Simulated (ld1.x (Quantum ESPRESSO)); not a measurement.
# Pseudopotential generation for Pr: TM, PBE

Aim: build the potential from the settings below, then test how well it stands in for the atom: other configurations, scattering, ghost states and the plane-wave cutoff that it needs.

Method: ld1.x (Quantum ESPRESSO) 7.5, PBE, scalar-relativistic.

**1. Starting point**

The settings as typed:

| Property | Result |
| --- | --- |
| element | praseodymium (Pr, Z = 59) |
| type | norm-conserving Troullier–Martins (Kleinman–Bylander form) |
| frozen core | [Kr] 4d10 |
| valence charge | 13 |
| reference configuration | 4f3 5s2 5p6 5d0 6s1.75 6p0.25 |
| partial waves | 5s (bound): rc 2.45 bohr; 5p (bound): rc 2.95 bohr; 4f (bound): rc 1.20 bohr; 5d (bound, empty): rc 3.10 bohr |
| occupied shells without a wave | 6p, 6s |
| local potential | the d channel |
| core correction | not asked for |

An earlier all-electron run gives the scale for the radii.

All-electron outer shells of the reference configuration (PBE, scalar-relativistic, ld1.x):

```csv
shell,level (eV),outermost node (bohr),outermost maximum (bohr)
4p,-215.52,0.32,0.60
4d,-110.79,0.30,0.64
5s,-39.33,0.74,1.35
5p,-21.77,0.79,1.53
6s,-3.63,1.81,3.85
5d,-2.25,0.91,2.25
4f,-1.54,–,0.69
6p,-1.39,2.18,5.07
```

**2. Generation**

File Pr.in:

```
 &input
   title='Pr', zed=59., rel=1, dft='PBE', iswitch=3,
   config='[Xe] 4f3 5d0 6s1.75 6p0.25',
   nld=4, rlderiv=3.35, eminld=-5.0, emaxld=5.0, deld=0.02
 /
 &inputp
   pseudotype=2, tm=.true., lloc=2,
   nlcc=.false.,
   file_pseudopw='Pr.UPF', file_wfcaegen='ae.wfc', file_wfcncgen='nc.wfc', file_beta='beta', file_chi='chi'
 /
4
5S  1  0   2.00   0.00  2.45  2.45  0.0
5P  2  1   6.00   0.00  2.95  2.95  0.0
4F  4  3   3.00   0.00  1.20  1.20  0.0
5D  3  2   0.00   0.00  3.10  3.10  0.0
 &test
   configts(1)='4f3 5s2 5p6 5d0 6s1.75 6p0.25'
 /
```

The run is started by

```sh
ld1.x < Pr.in > Pr.out
```

The output, Pr.out (without the banner and most projector matrices):

```text
     Program LD1 v.7.5
     --------------------------- All-electron run ----------------------------

     Pr
     scalar relativistic calculation

     atomic number is 59.00
     dft =PBE   lsd =0 sic =0 latt =0  beta=0.20 tr2=1.0E-14
     Exchange-correlation= PBE
                           (   1   4   3   4   0   0   0)
     mesh =1255 r(mesh) =  99.23220 a.u. xmin = -7.00 dx = 0.01250
     1 Ry =  13.60569312 eV, c = 137.03599908

     n l     nl                  e(Ry)          e(Ha)          e(eV)
     1 0     1S 1( 2.00)     -3073.5566     -1536.7783    -41817.8674
     2 0     2S 1( 2.00)      -494.4747      -247.2374     -6727.6715
     2 1     2P 1( 6.00)      -442.4224      -221.2112     -6019.4633
     3 0     3S 1( 2.00)      -106.6953       -53.3476     -1451.6634
     3 1     3P 1( 6.00)       -90.2115       -45.1058     -1227.3903
     4 0     4S 1( 2.00)       -21.2246       -10.6123      -288.7756
     4 1     4P 1( 6.00)       -15.8405        -7.9203      -215.5216
     3 2     3D 1(10.00)       -67.0803       -33.5402      -912.6743
     5 0     5S 1( 2.00)        -2.8908        -1.4454       -39.3311
     5 1     5P 1( 6.00)        -1.6004        -0.8002       -21.7746
     4 2     4D 1(10.00)        -8.1432        -4.0716      -110.7935
     4 3     4F 1( 3.00)        -0.1133        -0.0566        -1.5410
     5 2     5D 1( 0.00)        -0.1657        -0.0828        -2.2541
     6 0     6S 1( 1.75)        -0.2670        -0.1335        -3.6325
     6 1     6P 1( 0.25)        -0.1021        -0.0511        -1.3894

     final scf error:  3.3E-15 reached in  35 iterations

     Etot =  -18474.627481 Ry,   -9237.313740 Ha, -251360.112062 eV

     Ekin =   19622.567913 Ry,    9811.283957 Ha,  266978.637315 eV
     Encl =  -44821.287610 Ry,  -22410.643805 Ha, -609824.684600 eV
     Eh   =    7155.585835 Ry,    3577.792918 Ha,   97356.704992 eV
     Exc  =    -431.493619 Ry,    -215.746810 Ha,   -5870.769769 eV

     normalization and overlap integrals

     s(1S/1S) =  1.000000  <r> =   0.0241  <r2> =    0.0008  r(max) =   0.0153
     s(2S/2S) =  1.000000  <r> =   0.1031  <r2> =    0.0125  r(max) =   0.0872
     s(2P/2P) =  1.000000  <r> =   0.0905  <r2> =    0.0100  r(max) =   0.0705
     s(3S/3S) =  1.000000  <r> =   0.2723  <r2> =    0.0847  r(max) =   0.2491
     s(3P/3P) =  1.000000  <r> =   0.2704  <r2> =    0.0848  r(max) =   0.2429
     s(4S/4S) =  1.000000  <r> =   0.6225  <r2> =    0.4371  r(max) =   0.5755
     s(4P/4P) =  1.000000  <r> =   0.6594  <r2> =    0.4944  r(max) =   0.6050
     s(3D/3D) =  1.000000  <r> =   0.2475  <r2> =    0.0722  r(max) =   0.2014
     s(5S/5S) =  1.000000  <r> =   1.5076  <r2> =    2.5563  r(max) =   1.3464
     s(5P/5P) =  1.000000  <r> =   1.7660  <r2> =    3.5441  r(max) =   1.5257
     s(4D/4D) =  1.000000  <r> =   0.7272  <r2> =    0.6139  r(max) =   0.6360
     s(4F/4F) =  1.000001  <r> =   1.2048  <r2> =    2.1278  r(max) =   0.6942
     s(5D/5D) =  1.000000  <r> =   3.2811  <r2> =   13.3146  r(max) =   2.2478
     s(6S/6S) =  1.000000  <r> =   4.4778  <r2> =   22.7303  r(max) =   3.8476
     s(6P/6P) =  1.000000  <r> =   6.1422  <r2> =   43.2589  r(max) =   5.0655

     ------------------------ End of All-electron run ------------------------

     --------------------- Generating NC pseudopotential ---------------------

      Generating local pot.: lloc=2, matching radius rcloc =   3.1000

      Wfc   5S  rcut= 2.453  Using Troullier-Martins method

      Wfc   5P  rcut= 2.923  Using Troullier-Martins method

      Wfc   4F  rcut= 1.188  Using Troullier-Martins method

     ------------------- End of pseudopotential generation -------------------

     [... the all-electron block is printed once more ...]


     Computing logarithmic derivative in   3.33253

       Warning: n=1, l=0 expected 0 nodes, found 1
       Setting wfc to zero for this iteration
       (This warning will only be printed once per wavefunction)

     Computing logarithmic derivative in   3.33253
     Computing the partial wave expansion
     R is outside the sphere for l=    0 j= 0.00
     R is outside the sphere for l=    1 j= 0.00
       no projector for channel:   2
     R is outside the sphere for l=    3 j= 0.00

     ---------------------- Testing the pseudopotential ----------------------

     Pr
     scalar relativistic calculation

     atomic number is 59.00   valence charge is 13.00
     dft =PBE   lsd =0 sic =0 latt =0  beta=0.20 tr2=1.0E-14
     mesh =1255 r(mesh) =  99.23220 xmin = -7.00 dx = 0.01250

     n l     nl             e AE (Ry)        e PS (Ry)    De AE-PS (Ry)
     4 3     4F   1( 3.00)       -0.11326       -0.11321       -0.00006
     1 0     5S   1( 2.00)       -2.89078       -2.89078       -0.00000
     2 1     5P   1( 6.00)       -1.60041       -1.60041       -0.00000
     3 2     5D   1( 0.00)       -0.16567       -0.16567       -0.00000
     2 0     6S   1( 1.75)       -0.26699       -0.23794       -0.02904  !
     3 1     6P   1( 0.25)       -0.10212       -0.10728        0.00516  !

     eps = 6.0E-15  iter = 14

     Etot =  -18474.627481 Ry,   -9237.313740 Ha, -251360.112062 eV
     Etotps =   -94.235326 Ry,     -47.117663 Ha,   -1282.136921 eV

     Ekin =      76.626866 Ry,      38.313433 Ha,    1042.561627 eV
     Encl =    -190.339531 Ry,     -95.169766 Ha,   -2589.701250 eV
     Ehrt =      81.596938 Ry,      40.798469 Ha,    1110.182902 eV
     Ecxc =     -11.779623 Ry,      -5.889812 Ha,    -160.269937 eV
     Epseu=     -50.339976 Ry,     -25.169988 Ha,    -684.910263 eV

     ---------------------- End of pseudopotential test ----------------------
```

Run time: 4.1 s. Hardware: 1 thread of Intel Xeon 6975P-C, shared host. This counts the later configuration tests of the new file too.

All-electron and pseudo partial waves u(r) = r·R(r), from the program's wave files:

| r (bohr) | 5p AE | 5p PS | 5s AE | 5s PS |
| --- | --- | --- | --- | --- |
| 0.155 | 0.2333 | 0.0218 | 0.2359 | 0.1286 |
| 0.310 | 0.0012 | 0.0847 | -0.0081 | 0.2558 |
| 0.465 | -0.4178 | 0.1819 | -0.5045 | 0.3800 |
| 0.620 | -0.3573 | 0.3028 | -0.3382 | 0.4995 |
| 0.775 | -0.0348 | 0.4343 | 0.1185 | 0.6114 |
| 0.930 | 0.3146 | 0.5623 | 0.5388 | 0.7111 |
| 1.085 | 0.5877 | 0.6738 | 0.8127 | 0.7919 |
| 1.240 | 0.7627 | 0.7584 | 0.9419 | 0.8458 |
| 1.395 | 0.8508 | 0.8100 | 0.9628 | 0.8651 |
| 1.550 | 0.8724 | 0.8271 | 0.9138 | 0.8459 |
| 1.705 | 0.8479 | 0.8125 | 0.8263 | 0.7906 |
| 1.860 | 0.7947 | 0.7721 | 0.7222 | 0.7084 |
| 2.015 | 0.7256 | 0.7136 | 0.6160 | 0.6124 |
| 2.170 | 0.6499 | 0.6447 | 0.5158 | 0.5154 |
| 2.325 | 0.5738 | 0.5720 | 0.4260 | 0.4260 |
| 2.480 | 0.5010 | 0.5006 | 0.3480 | 0.3480 |
| 2.635 | 0.4337 | 0.4336 | 0.2819 | 0.2819 |
| 2.790 | 0.3729 | 0.3729 | 0.2268 | 0.2268 |
| 2.945 | 0.3189 | 0.3189 | 0.1814 | 0.1814 |
| 3.100 | 0.2715 | 0.2715 | 0.1445 | 0.1445 |
| 3.255 | 0.2304 | 0.2304 | 0.1147 | 0.1147 |
| 3.410 | 0.1950 | 0.1950 | 0.0908 | 0.0908 |
| 3.565 | 0.1647 | 0.1647 | 0.0717 | 0.0717 |
| 3.720 | 0.1389 | 0.1389 | 0.0565 | 0.0565 |
| 3.875 | 0.1169 | 0.1169 | 0.0445 | 0.0445 |
| 4.030 | 0.0983 | 0.0983 | 0.0350 | 0.0350 |

[end of part 1 of 2]
